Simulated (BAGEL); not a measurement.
# One shape, several levels: singlet CH4GeNO+

Aim: a comparison of 3 runs (HF/STO-3G, HF/6-31G*, RI-MP2/6-31G*) of singlet CH4GeNO+. 

The calculation is run with BAGEL 1.2.2.

37 further runs of the same task are left out: 4 that didn't finish, 33 set aside as unsound or not needed.

**1. Starting point**

CH4GeNO+: 8 atoms, total charge +1, spin state singlet. SMILES of the parent species: `[N]=C[O][GeH3]`. Geometry: a GFN2-xTB relaxation, a rough one for these elements and not checked as a minimum. This is one conformer, not always the lowest. That shape belongs to the parent species and isn't relaxed for this state.

Bond lengths: N1–C2 1.235 Å, C2–O3 1.323 Å, O3–Ge4 1.836 Å, C2–H5 1.098 Å, Ge4–H6 1.492 Å, Ge4–H7 1.492 Å, Ge4–H8 1.495 Å. Angles: N1–C2–O3 123.4°, C2–O3–Ge4 108.8°, N1–C2–H5 121.8°, O3–C2–H5 114.7°, O3–Ge4–H6 106.4°, O3–Ge4–H7 106.3°, O3–Ge4–H8 99.4°, H6–Ge4–H7 115.3°, H6–Ge4–H8 114.0°, H7–Ge4–H8 113.5°.

**2. A single-point energy at HF/STO-3G (density fitting with qzvpp-jkfit) (run 1)**

Input file input.json:

```json
{ "bagel" : [

{
  "title" : "molecule",
  "basis" : "sto-3g",
  "df_basis" : "qzvpp-jkfit",
  "angstrom" : true,
  "geometry" : [
    { "atom" : "N", "xyz" : [    1.104080,   -0.761750,    1.075290 ] },
    { "atom" : "C", "xyz" : [    1.346680,    0.265090,    0.432980 ] },
    { "atom" : "O", "xyz" : [    0.479070,    0.832670,   -0.388540 ] },
    { "atom" : "Ge", "xyz" : [   -1.071010,   -0.151400,   -0.386280 ] },
    { "atom" : "H", "xyz" : [    2.314440,    0.779300,    0.506490 ] },
    { "atom" : "H", "xyz" : [   -1.594160,   -0.108420,    1.010060 ] },
    { "atom" : "H", "xyz" : [   -0.707630,   -1.507670,   -0.889940 ] },
    { "atom" : "H", "xyz" : [   -1.871450,    0.652180,   -1.360070 ] }
  ]
},
{ "title" : "hf", "charge" : 1 },
{ "title" : "print", "file" : "orbitals.molden", "orbitals" : true }

]}
```

On the command line:

```
$ BAGEL_NUM_THREADS=1 BAGEL input.json > input.out
```

Output:

```text
* using 1 threads per process

  ===============================================================
  ===============================================================

  *** Geometry ***

  { "atom" : "N", "xyz" : [      2.086409,     -1.439499,      2.032004 ] },
  { "atom" : "C", "xyz" : [      2.544856,      0.500947,      0.818214 ] },
  { "atom" : "O", "xyz" : [      0.905311,      1.573518,     -0.734234 ] },
  { "atom" : "Ge", "xyz" : [     -2.023916,     -0.286105,     -0.729963 ] },
  { "atom" : "H", "xyz" : [      4.373658,      1.472664,      0.957127 ] },
  { "atom" : "H", "xyz" : [     -3.012526,     -0.204884,      1.908737 ] },
  { "atom" : "H", "xyz" : [     -1.337227,     -2.849083,     -1.681743 ] },
  { "atom" : "H", "xyz" : [     -3.536528,      1.232442,     -2.570160 ] },

  Number of auxiliary basis functions:      567

  Since a DF basis is specified, we compute 2- and 3-index integrals:
    o Being stored without compression. Storage requirement is 0.006 GB

  Number of basis functions:       37
  Number of electrons      :       57

    * METHOD: MOLECULE                             0.26

  *** RHF ***

  === Nuclear Repulsion ===
   265.3240764658

      * DIIS with orbital gradients will be used.

  === RHF iteration (sto-3g) ===
      0      -2218.64739903          0.01359407           0.04
      1      -2218.71946852          0.00637021           0.04
      2      -2218.73267925          0.00166853           0.04
      3      -2218.73423315          0.00075423           0.04
      4      -2218.73450847          0.00024651           0.04
      5      -2218.73456509          0.00009964           0.04
      6      -2218.73457630          0.00004792           0.04
      7      -2218.73457958          0.00001599           0.04
      8      -2218.73457993          0.00000765           0.04
      9      -2218.73458000          0.00000414           0.04
     10      -2218.73458002          0.00000157           0.04
     11      -2218.73458003          0.00000077           0.04
     12      -2218.73458003          0.00000029           0.04
     13      -2218.73458003          0.00000015           0.04
     14      -2218.73458003          0.00000008           0.04
     15      -2218.73458003          0.00000005           0.04
     16      -2218.73458003          0.00000003           0.04
     17      -2218.73458003          0.00000002           0.04
     18      -2218.73458003          0.00000002           0.04
     19      -2218.73458003          0.00000001           0.04
     20      -2218.73458003          0.00000001           0.04
    * SCF iteration converged.

    * Permanent dipole moment:
           (   -1.586742,    -0.067167,    -0.693309) a.u.

    * METHOD: HF                                   0.95

    * METHOD: PRINT                                0.00

  ===============================================================
```

Wall time 1.4 s (1 thread of Arm Neoverse V1, shared host).

**3. The energy at HF/6-31G(d) (density fitting with qzvpp-jkfit, spherical functions) (run 2)**

Input file job.json:

```json
{ "bagel": [

{
  "title": "molecule",
  "basis": "6-31gs.json",
  "df_basis": "qzvpp-jkfit",
  "angstrom": true,
  "geometry": [
    { "atom": "N", "xyz": [    1.104080,   -0.761750,    1.075290 ] },
    { "atom": "C", "xyz": [    1.346680,    0.265090,    0.432980 ] },
    { "atom": "O", "xyz": [    0.479070,    0.832670,   -0.388540 ] },
    { "atom": "Ge", "xyz": [   -1.071010,   -0.151400,   -0.386280 ] },
    { "atom": "H", "xyz": [    2.314440,    0.779300,    0.506490 ] },
    { "atom": "H", "xyz": [   -1.594160,   -0.108420,    1.010060 ] },
    { "atom": "H", "xyz": [   -0.707630,   -1.507670,   -0.889940 ] },
    { "atom": "H", "xyz": [   -1.871450,    0.652180,   -1.360070 ] }
  ]
},
{
  "title": "hf",
  "charge": 1
},
{
  "title": "print",
  "file": "orbitals.molden",
  "orbitals": true
}

]}
```

The basis set 6-31G* is read from a file made from the Basis Set Exchange's data (not shown).

On the command line:

```
$ BAGEL_NUM_THREADS=1 BAGEL job.json > job.out
```

Output:

```text
* using 1 threads per process

  ===============================================================
  ===============================================================

  *** Geometry ***

  { "atom" : "N", "xyz" : [      2.086409,     -1.439499,      2.032004 ] },
  { "atom" : "C", "xyz" : [      2.544856,      0.500947,      0.818214 ] },
  { "atom" : "O", "xyz" : [      0.905311,      1.573518,     -0.734234 ] },
  { "atom" : "Ge", "xyz" : [     -2.023916,     -0.286105,     -0.729963 ] },
  { "atom" : "H", "xyz" : [      4.373658,      1.472664,      0.957127 ] },
  { "atom" : "H", "xyz" : [     -3.012526,     -0.204884,      1.908737 ] },
  { "atom" : "H", "xyz" : [     -1.337227,     -2.849083,     -1.681743 ] },
  { "atom" : "H", "xyz" : [     -3.536528,      1.232442,     -2.570160 ] },

  Number of auxiliary basis functions:      567

  Since a DF basis is specified, we compute 2- and 3-index integrals:
    o Being stored without compression. Storage requirement is 0.031 GB

  Number of basis functions:       82
  Number of electrons      :       57

    * METHOD: MOLECULE                             0.36

  *** RHF ***

  === Nuclear Repulsion ===
   265.3240764658

      * DIIS with orbital gradients will be used.

  === RHF iteration (6-31gs.json) ===
      0      -2243.96362290          0.01750846           0.10
      1      -2244.09344317          0.01154478           0.09
      2      -2244.14914372          0.00262033           0.09
      3      -2244.15621576          0.00126576           0.09
      4      -2244.15763368          0.00055806           0.09
      5      -2244.15833054          0.00029418           0.09
      6      -2244.15852810          0.00015991           0.09
      7      -2244.15860324          0.00006773           0.09
      8      -2244.15861366          0.00002432           0.09
      9      -2244.15861448          0.00001318           0.09
     10      -2244.15861470          0.00000574           0.09
     11      -2244.15861474          0.00000166           0.09
     12      -2244.15861474          0.00000078           0.10
     13      -2244.15861474          0.00000034           0.10
     14      -2244.15861474          0.00000020           0.09
     15      -2244.15861474          0.00000011           0.09
     16      -2244.15861474          0.00000007           0.10
     17      -2244.15861474          0.00000004           0.09
     18      -2244.15861474          0.00000002           0.09
     19      -2244.15861474          0.00000002           0.09
     20      -2244.15861474          0.00000001           0.09
     21      -2244.15861474          0.00000001           0.10
     22      -2244.15861474          0.00000001           0.09
    * SCF iteration converged.

    * Permanent dipole moment:
           (   -1.605767,     0.017438,    -0.764191) a.u.

    * METHOD: HF                                   2.43

    * METHOD: PRINT                                0.02

  ===============================================================
```

It took 2.9 s on 1 thread of Arm Neoverse V1, shared host; peak memory 0.14 GiB.

**4. A single-point energy at RI-MP2/6-31G(d) (density fitting with qzvpp-jkfit, spherical functions) (run 3)**

Input file mp2.json:

```json
{ "bagel" : [

{
  "title" : "molecule",
  "basis" : "6-31gs.json",
  "df_basis" : "qzvpp-jkfit",
  "angstrom" : true,
  "geometry" : [
    { "atom" : "N", "xyz" : [       1.104080,      -0.761750,       1.075290 ] },
    { "atom" : "C", "xyz" : [       1.346680,       0.265090,       0.432980 ] },
    { "atom" : "O", "xyz" : [       0.479070,       0.832670,      -0.388540 ] },
    { "atom" : "Ge", "xyz" : [      -1.071010,      -0.151400,      -0.386280 ] },
    { "atom" : "H", "xyz" : [       2.314440,       0.779300,       0.506490 ] },
    { "atom" : "H", "xyz" : [      -1.594160,      -0.108420,       1.010060 ] },
    { "atom" : "H", "xyz" : [      -0.707630,      -1.507670,      -0.889940 ] },
    { "atom" : "H", "xyz" : [      -1.871450,       0.652180,      -1.360070 ] }
  ]
},

{
  "title" : "hf",
  "charge" : 1
},

{
  "title" : "mp2",
  "charge" : 1,
  "ncore" : 12
}

]}
```

The basis set 6-31G* is read from a file made from the Basis Set Exchange's data (not shown).

On the command line:

```
$ BAGEL_NUM_THREADS=1 BAGEL mp2.json > mp2.out
```

Output:

```text
* using 1 threads per process

  ===============================================================
  ===============================================================

  *** Geometry ***

  { "atom" : "N", "xyz" : [      2.086409,     -1.439499,      2.032004 ] },
  { "atom" : "C", "xyz" : [      2.544856,      0.500947,      0.818214 ] },
  { "atom" : "O", "xyz" : [      0.905311,      1.573518,     -0.734234 ] },
  { "atom" : "Ge", "xyz" : [     -2.023916,     -0.286105,     -0.729963 ] },
  { "atom" : "H", "xyz" : [      4.373658,      1.472664,      0.957127 ] },
  { "atom" : "H", "xyz" : [     -3.012526,     -0.204884,      1.908737 ] },
  { "atom" : "H", "xyz" : [     -1.337227,     -2.849083,     -1.681743 ] },
  { "atom" : "H", "xyz" : [     -3.536528,      1.232442,     -2.570160 ] },

  Number of auxiliary basis functions:      567

  Since a DF basis is specified, we compute 2- and 3-index integrals:
    o Being stored without compression. Storage requirement is 0.031 GB

  Number of basis functions:       82
  Number of electrons      :       57

    * METHOD: MOLECULE                             0.36

  *** RHF ***

  === Nuclear Repulsion ===
   265.3240764658

      * DIIS with orbital gradients will be used.

  === RHF iteration (6-31gs.json) ===
      0      -2243.96362290          0.01750846           0.10
      1      -2244.09344317          0.01154478           0.09
      2      -2244.14914372          0.00262033           0.09
      3      -2244.15621576          0.00126576           0.09
      4      -2244.15763368          0.00055806           0.10
      5      -2244.15833054          0.00029418           0.10
      6      -2244.15852810          0.00015991           0.09
      7      -2244.15860324          0.00006773           0.09
      8      -2244.15861366          0.00002432           0.09
      9      -2244.15861448          0.00001318           0.10
     10      -2244.15861470          0.00000574           0.09
     11      -2244.15861474          0.00000166           0.09
     12      -2244.15861474          0.00000078           0.10
     13      -2244.15861474          0.00000034           0.09
     14      -2244.15861474          0.00000020           0.09
     15      -2244.15861474          0.00000011           0.09
     16      -2244.15861474          0.00000007           0.10
     17      -2244.15861474          0.00000004           0.09
     18      -2244.15861474          0.00000002           0.10
     19      -2244.15861474          0.00000002           0.10
     20      -2244.15861474          0.00000001           0.09
     21      -2244.15861474          0.00000001           0.09
     22      -2244.15861474          0.00000001           0.09
    * SCF iteration converged.

    * Permanent dipole moment:
           (   -1.605767,     0.017438,    -0.764191) a.u.

    * METHOD: HF                                   2.45

  *** RHF ***

  === Nuclear Repulsion ===
   265.3240764658

      * DIIS with orbital gradients will be used.

  === RHF iteration (6-31gs.json) ===
      0      -2244.15861474          0.00000001           0.09
    * SCF iteration converged.

    * Permanent dipole moment:
           (   -1.605767,     0.017438,    -0.764191) a.u.

  === DF-MP2 calculation ===

    * freezing 12 orbitals
    * 3-index integral transformation done
    * assembly done

      MP2 correlation energy:   -0.6577433059      0.06

      MP2 total energy:       -2244.8163580500

    * METHOD: MP2                                  0.26

  ===============================================================
```

Run time: 3.3 s. Hardware: 1 thread of Arm Neoverse V1, shared host; peak memory 0.14 GiB.

**5. The series**

```
run                                                                  level  frozen core orbitals   energy (Eh)  HOMO energy (eV)  LUMO energy (eV)  HOMO–LUMO gap (eV)  wall time
  1                           HF/STO-3G (density fitting with qzvpp-jkfit)                     –  -2218.734580            -17.40             -6.00               11.40      1.4 s
  2      HF/6-31G* (density fitting with qzvpp-jkfit, spherical functions)                     –  -2244.158615            -18.41             -7.88               10.53      2.9 s
  3  RI-MP2/6-31G* (density fitting with qzvpp-jkfit, spherical functions)                    12  -2244.816358                 –                 –                   –      3.3 s
```

**6. Results**

| quantity | value |
| --- | --- |
| run 3: total energy | -2244.81636 Eh |
| run 3: correlation energy (12 core orbitals frozen) | -657.7 mEh |

In words: In run 1 the basis is minimal, so the values are rough. All runs together took 7.6 s, the longest 3.3 s.
